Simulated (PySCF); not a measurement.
# C3H11AsBN: runs on many settings

Which settings matter for C3H11AsBN (`CCN(C)B[AsH2]`), and how do bad ones show?

The runs use PySCF 2.14.0, with density-fitted response routines of our own; the level of theory stands in each step. All values are computed, except where a source is named. Atoms are numbered from 0 throughout.

## 1. The molecule as given

17 atoms, charge 0, multiplicity 1; geometry from: GFN2-xTB.

Bonds of the start (Å): C0–C1 1.53, C1–N2 1.45, N2–C3 1.45, N2–B4 1.38, B4–As5 2.03, C0–H6 1.09, C0–H7 1.09, C0–H8 1.09, C1–H9 1.10, C1–H10 1.10, C3–H11 1.09, C3–H12 1.09, C3–H13 1.10, B4–H14 1.18, As5–H15 1.51, As5–H16 1.50.

## 2. Shielding tensors: X3LYP/pcSseg-1

The job: settings as JSON, then the geometry in Å.

```
{"job": {"kind": "nmr", "xc": "X3LYP", "basis": "pcSseg-1", "pop": true, "gauge": [2, 0, 0], "scf": {"max_cycle": 54}}, "charge": 0, "multiplicity": 1}
C     -1.682807     0.801293    -0.637734
C     -0.909339     0.181934     0.524591
N      0.256709    -0.557079     0.073383
C     -0.032570    -1.952198    -0.184116
B      1.489768     0.022175    -0.157434
As     1.855387     1.994703     0.118394
H     -1.040935     1.497716    -1.177193
H     -2.549736     1.340873    -0.265487
H     -2.022608     0.034764    -1.330881
H     -0.583060     0.983592     1.196816
H     -1.564026    -0.489261     1.090673
H      0.859106    -2.451630    -0.554182
H     -0.825333    -2.054261    -0.931257
H     -0.359709    -2.452112     0.733646
H      2.333772    -0.672716    -0.597615
H      1.477537     1.997158     1.579936
H      3.290846     1.787078     0.508550
```

Method: common gauge origin X3LYP/pcSseg-1 NMR shielding, non-relativistic, gas phase.

Command:

```
$ OMP_NUM_THREADS=1 python probes_run.py task.json out
```

One launch serves the whole session: the jobs run in the order shown.

Standard output:

```text
final grid: 127992 points
cycle   1  E = -2435.9764491461  dE = -4.085e-01  |g| = 7.823e-01  |ddm| = 3.522e+00
cycle   2  E = -2435.9739378261  dE =  2.511e-03  |g| = 6.274e-01  |ddm| = 7.928e-01
cycle   3  E = -2436.0234725016  dE = -4.953e-02  |g| = 1.490e-01  |ddm| = 5.531e-01
cycle   4  E = -2436.0278774158  dE = -4.405e-03  |g| = 6.049e-02  |ddm| = 1.733e-01
cycle   5  E = -2436.0286051002  dE = -7.277e-04  |g| = 1.135e-02  |ddm| = 4.382e-02
cycle   6  E = -2436.0286377744  dE = -3.267e-05  |g| = 1.351e-03  |ddm| = 1.304e-02
cycle   7  E = -2436.0286382403  dE = -4.659e-07  |g| = 6.052e-04  |ddm| = 1.913e-03
cycle   8  E = -2436.0286383396  dE = -9.925e-08  |g| = 1.080e-04  |ddm| = 6.667e-04
cycle   9  E = -2436.0286383425  dE = -2.941e-09  |g| = 2.235e-05  |ddm| = 1.188e-04
cycle  10  E = -2436.0286383427  dE = -1.246e-10  |g| = 6.599e-06  |ddm| = 3.173e-05
converged SCF energy = -2436.0286383427

GIAO shielding tensors (ppm)
atom      isotropic    diamagn.    paramagn.     s11        s22        s33       span
  0 C      167.731     288.896    -121.165    115.149    173.705    214.338     99.189
  1 C      158.133     381.479    -223.346    103.698    142.674    228.027    124.329
  2 N      171.607     582.828    -411.222      2.440    204.931    307.448    305.008
  3 C      156.147     346.793    -190.646    127.187    147.820    193.434     66.247
  4 B      182.563     521.843    -339.280     78.403    176.089    293.196    214.793
  5 As    1880.858    2949.890   -1069.032   1748.800   1897.623   1996.150    247.350
  6 H       47.599     116.110     -68.511      0.260     42.581     99.957     99.697
  7 H        0.683    -165.024     165.707    -38.635    -20.891     61.575    100.210
  8 H       25.523     -33.331      58.855     -3.025     12.579     67.015     70.040
  9 H       53.276     115.012     -61.736     -3.503     49.567    113.764    117.266
 10 H       26.625     -51.303      77.929     -5.106     14.653     70.329     75.435
 11 H       58.315     122.542     -64.227     43.652     59.019     72.273     28.621
 12 H       28.044     -38.334      66.378      3.685     18.070     62.378     58.692
 13 H       33.062     -12.263      45.325     14.915     21.897     62.374     47.458
 14 H       96.609     199.820    -103.211     52.629    108.855    128.343     75.714
 15 H       22.442      48.710     -26.268   -111.940      2.265    177.000    288.939
 16 H       72.317     116.494     -44.177    -73.212     85.838    204.326    277.538
```

Wall time 72 s (1 thread, shared host).

A normal end doesn't make this result sound: a common gauge origin replaces GIAOs, so the shieldings depend on where the origin lies.

## 3. Indirect couplings: HCTH407/aug-cc-pVDZ

Settings changed since step 2:

```diff
@@ -1,2 +1,2 @@
-{"job": {"kind": "nmr", "xc": "X3LYP", "basis": "pcSseg-1", "pop": true, "gauge": [2, 0, 0], "scf": {"max_cycle": 54}}, "charge": 0, "multiplicity": 1}
+{"job": {"kind": "j", "xc": "HCTH407", "basis": "aug-cc-pVDZ"}, "charge": 0, "multiplicity": 1}
 C     -1.682807     0.801293    -0.637734
```

Method: HCTH407/aug-cc-pVDZ indirect spin-spin coupling, non-relativistic, gas phase.

Standard output:

```text
coarse grid: 60368 points
cycle   1  E = -2437.5800934609  dE = -4.025e-01  |g| = 4.820e-01  |ddm| = 1.136e+01
cycle   2  E = -2437.4985696897  dE =  8.152e-02  |g| = 7.221e-01  |ddm| = 3.256e+00
cycle   3  E = -2437.6491276600  dE = -1.506e-01  |g| = 1.499e-01  |ddm| = 1.760e+00
cycle   4  E = -2437.6546042287  dE = -5.477e-03  |g| = 5.058e-02  |ddm| = 3.397e-01
cycle   5  E = -2437.6551536502  dE = -5.494e-04  |g| = 1.212e-02  |ddm| = 1.294e-01
cycle   6  E = -2437.6551962681  dE = -4.262e-05  |g| = 3.698e-03  |ddm| = 4.498e-02
cycle   7  E = -2437.6551997806  dE = -3.513e-06  |g| = 1.292e-03  |ddm| = 1.501e-02
final grid: 127992 points
cycle   8  E = -2437.6551043656  dE =  6.181e-07  |g| = 2.453e-03  |ddm| = 5.148e-02
cycle   9  E = -2437.6551003462  dE =  4.019e-06  |g| = 4.392e-03  |ddm| = 1.532e-02
cycle  10  E = -2437.6551060869  dE = -5.741e-06  |g| = 6.096e-04  |ddm| = 9.734e-03
cycle  11  E = -2437.6551061713  dE = -8.441e-08  |g| = 5.950e-05  |ddm| = 8.859e-04
cycle  12  E = -2437.6551061723  dE = -1.050e-09  |g| = 1.694e-05  |ddm| = 1.918e-04
cycle  13  E = -2437.6551061724  dE = -8.367e-11  |g| = 4.617e-06  |ddm| = 5.168e-05
converged SCF energy = -2437.6551061724

Indirect spin-spin couplings (Hz)
  i      j    bonds     total        FC       PSO       DSO        SD
  0 C    1 C    1     87.274    87.435    -0.381     0.220         -
  0 C    2 N    2      0.526     0.400     0.095    -0.018     0.049
  0 C    3 C    3      0.155     0.137     0.033    -0.014         -
  0 C    4 B    3      2.101     2.045     0.003     0.002     0.050
  0 C    6 H    1    138.969   137.364     0.816     0.788         -
  0 C    7 H    1    127.654   126.018     0.941     0.695         -
  0 C    8 H    1    132.841   131.196     0.904     0.742         -
  0 C    9 H    2     -5.395    -5.389     0.037    -0.043         -
  0 C   10 H    2     -5.133    -5.089     0.079    -0.124         -
  0 C   11 H    4     -0.258    -0.200     0.220    -0.278         -
  0 C   12 H    4     -0.309    -0.379    -0.114     0.184         -
  0 C   13 H    4     -0.272    -0.249     0.180    -0.203         -
  0 C   14 H    4     -1.132    -1.090     0.165    -0.207         -
  1 C    2 N    1    -20.611   -20.242     0.216    -0.124    -0.461
  1 C    3 C    2     -0.537    -0.366    -0.179     0.008         -
  1 C    4 B    2      0.423     0.554    -0.129     0.009    -0.011
  1 C    6 H    2     -5.910    -5.946     0.034     0.002         -
  1 C    7 H    2     -2.788    -2.824     0.109    -0.073         -
  1 C    8 H    2     -5.510    -5.497     0.054    -0.067         -
  1 C    9 H    1    131.691   130.321     0.221     1.149         -
  1 C   10 H    1    131.760   130.410     0.289     1.060         -
  1 C   11 H    3      6.499     6.651     0.319    -0.470         -
  1 C   12 H    3      1.276     1.283    -0.090     0.083         -
  1 C   13 H    3      0.828     0.791    -0.015     0.052         -
  1 C   14 H    3      5.476     5.614     0.210    -0.347         -
  1 C   15 H    4      0.422     0.206    -0.113     0.329         -
  1 C   16 H    4      0.176     0.615     0.080    -0.519         -
  2 N    3 C    1    -18.722   -18.332     0.156    -0.106    -0.439
  2 N    4 B    1    -36.715   -38.757     2.767    -0.156    -0.569
  2 N    6 H    3     -0.715    -0.687     0.019    -0.075     0.028
  2 N    7 H    3     -3.782    -3.847    -0.060     0.142    -0.017
  2 N    8 H    3     -0.750    -0.766     0.027    -0.055     0.045
  2 N    9 H    2      1.559     1.685    -0.061    -0.052    -0.012
  2 N   10 H    2      2.666     2.821    -0.115    -0.011    -0.029
  2 N   11 H    2      0.706     0.789    -0.087     0.014    -0.010
  2 N   12 H    2      3.003     3.141    -0.141     0.015    -0.012
  2 N   13 H    2      2.529     2.672    -0.142     0.017    -0.018
  2 N   14 H    2      2.103     1.579     0.539    -0.035     0.020
  2 N   15 H    3     -1.418    -1.456     0.075    -0.060     0.023
  2 N   16 H    3     -2.113    -2.289     0.013     0.158     0.004
  3 C    4 B    2      2.622     2.762    -0.112    -0.025    -0.004
  3 C    7 H    4     -0.265    -0.199     0.218    -0.284         -
  3 C    9 H    3      3.839     3.963     0.296    -0.420         -
  3 C   10 H    3      3.781     3.671    -0.086     0.196         -
  3 C   11 H    1    140.232   139.078     0.382     0.771         -
  3 C   12 H    1    138.743   137.486     0.455     0.802         -
  3 C   13 H    1    139.038   137.800     0.454     0.783         -
  3 C   14 H    3      5.996     5.972    -0.075     0.099         -
  3 C   15 H    4     -0.830    -0.770     0.117    -0.177         -
  3 C   16 H    4     -0.721    -0.571     0.117    -0.266         -
  4 B    6 H    4     -0.153    -0.337    -0.170     0.332     0.022
  4 B    8 H    4     -0.167    -0.242     0.173    -0.131     0.034
  4 B    9 H    3      1.707     1.735    -0.296     0.295    -0.028
  4 B   10 H    3      1.106     1.214     0.411    -0.513    -0.007
  4 B   11 H    3      2.206     2.243    -0.260     0.275    -0.052
  4 B   12 H    3      4.826     4.949     0.279    -0.368    -0.034
  4 B   13 H    3      4.353     4.475     0.295    -0.385    -0.032
  4 B   14 H    1    135.236   134.578    -1.116     1.411     0.363
  4 B   15 H    2     -5.824    -5.604    -0.212    -0.067     0.060
  4 B   16 H    2     -4.896    -4.546    -0.338    -0.034     0.021
  6 H    7 H    2    -13.629   -13.379     2.095    -2.345         -
  6 H    8 H    2    -13.220   -13.012     1.986    -2.193         -
  6 H    9 H    3      3.783     3.348     0.211     0.224         -
  6 H   10 H    3      8.364     9.023     1.901    -2.560         -
  6 H   11 H    5     -0.175    -0.016     0.736    -0.896         -
  6 H   12 H    5      0.169     0.117     0.280    -0.228         -
  6 H   15 H    6     -0.393    -0.003    -0.082    -0.308         -
  6 H   16 H    6     -2.190     0.130     0.220    -2.539         -
  7 H    8 H    2    -13.818   -13.443     2.127    -2.502         -
  7 H    9 H    3      1.846     1.577     0.308    -0.039         -
  7 H   10 H    3      1.757     1.667     0.330    -0.240         -
  7 H   11 H    5     -0.324     0.020     1.089    -1.432         -
  7 H   12 H    5     -0.168    -0.043     0.531    -0.656         -
  7 H   13 H    5     -0.246    -0.054     0.751    -0.943         -
  7 H   14 H    5     -0.248     0.121     0.909    -1.279         -
  7 H   15 H    6      0.199     0.084     0.252    -0.137         -
  7 H   16 H    6     -1.411    -0.066     0.547    -1.892         -
  8 H    9 H    3      8.869     9.482     1.897    -2.510         -
  8 H   10 H    3      2.861     2.833     0.360    -0.332         -
  8 H   12 H    5      0.521    -0.155    -1.782     2.458         -
  8 H   15 H    6     -0.400    -0.040     0.677    -1.036         -
  8 H   16 H    6     -1.267    -0.087     0.570    -1.750         -
  9 H   10 H    2    -13.339   -13.276     1.476    -1.539         -
  9 H   11 H    4      0.770     1.146     1.381    -1.757         -
  9 H   12 H    4     -0.994    -0.624     1.357    -1.727         -
  9 H   14 H    4     -1.014    -0.585     0.802    -1.231         -
  9 H   15 H    5      1.438    -0.896    -1.747     4.081         -
  9 H   16 H    5     -1.866     0.213     0.144    -2.223         -
 10 H   11 H    4     -0.206     0.190     1.269    -1.665         -
 10 H   14 H    4      0.287     0.637     1.135    -1.485         -
 10 H   15 H    5      0.880     0.483     0.363     0.035         -
 10 H   16 H    5     -1.284    -0.220     0.646    -1.710         -
 11 H   12 H    2    -13.833   -13.399     1.914    -2.348         -
 11 H   13 H    2    -13.702   -13.248     1.947    -2.401         -
 11 H   15 H    5     -0.280     0.023     0.493    -0.797         -
 11 H   16 H    5     -0.212     0.016     0.225    -0.453         -
 12 H   13 H    2    -12.775   -12.381     1.885    -2.279         -
 12 H   14 H    4     -1.341    -1.255     0.724    -0.810         -
 12 H   15 H    5      0.661     0.977     0.682    -0.998         -
 12 H   16 H    5     -0.503     0.182     0.596    -1.281         -
 13 H   14 H    4     -1.279    -1.168     0.785    -0.895         -
 13 H   15 H    5      0.691     0.588     0.324    -0.221         -
 13 H   16 H    5      0.177     0.618     0.452    -0.894         -
 14 H   15 H    3      1.373     2.656     0.537    -1.819         -
 14 H   16 H    3      4.606     3.862    -0.148     0.892         -
 15 H   16 H    2    -17.198   -17.145     0.527    -0.580         -
```

It took 2.9 min on 1 thread, shared host.

This basis has no tight s functions, so the Fermi-contact terms are rough.

A choice of the couplings up to four bonds, sorted by the number of bonds, with means over like pairs; isotopes 11B, 13C, 1H, 15N:

| pair | bonds | J (Hz) | Fermi contact (Hz) | dihedral (°) |
| --- | --- | --- | --- | --- |
| C3–H11 | 1 | 139.3 | 138.1 | – |
| B4–H14 | 1 | 135.2 | 134.6 | – |
| C0–H6 | 1 | 133.2 | 131.5 | – |
| C1–H9 | 1 | 131.7 | 130.4 | – |
| C0–C1 | 1 | 87.3 | 87.4 | – |
| N2–B4 | 1 | -36.7 | -38.8 | – |
| C1–N2 | 1 | -20.6 | -20.2 | – |
| N2–C3 | 1 | -18.7 | -18.3 | – |
| H15–H16 | 2 | -17.2 | -17.1 | – |
| H6–H7 | 2 | -13.6 | -13.3 | – |
| H11–H12 | 2 | -13.4 | -13.0 | – |
| H9–H10 | 2 | -13.3 | -13.3 | – |
| B4–H15 | 2 | -5.4 | -5.1 | – |
| C0–H9 | 2 | -5.3 | -5.2 | – |
| C1–H6 | 2 | -4.7 | -4.8 | – |
| C3–B4 | 2 | 2.6 | 2.8 | – |
| N2–H9 | 2 | 2.1 | 2.3 | – |
| C3–H14 | 3 | 6.0 | 6.0 | 1 |
| C1–H14 | 3 | 5.5 | 5.6 | -176 |
| H6–H9 | 3 | 4.6 | 4.7 | – |
| C3–H9 | 3 | 3.8 | 3.8 | – |
| B4–H11 | 3 | 3.8 | 3.9 | – |
| H14–H15 | 3 | 3.0 | 3.3 | – |
| C1–H11 | 3 | 2.9 | 2.9 | – |
| C0–B4 | 3 | 2.1 | 2.0 | 86 |
| N2–H15 | 3 | -1.8 | -1.9 | – |
| C0–H14 | 4 | -1.1 | -1.1 | – |

The spin-dipole term was solved for some atoms only; pairs without it lack that part.

The response was solved for the nuclei of B, C, H, N alone, so couplings that need other nuclei can be missing.

Quadrupole couplings from the field gradients of the same density:

| atom | isotope | eQq/h (MHz) | η |
| --- | --- | --- | --- |
| As5 | 75As | -140.2 | 0.51 |
| N2 | 14N | -2.935 | 0.76 |
| B4 | 11B | 2.864 | 0.24 |

(Continued in part 2 of 2.)
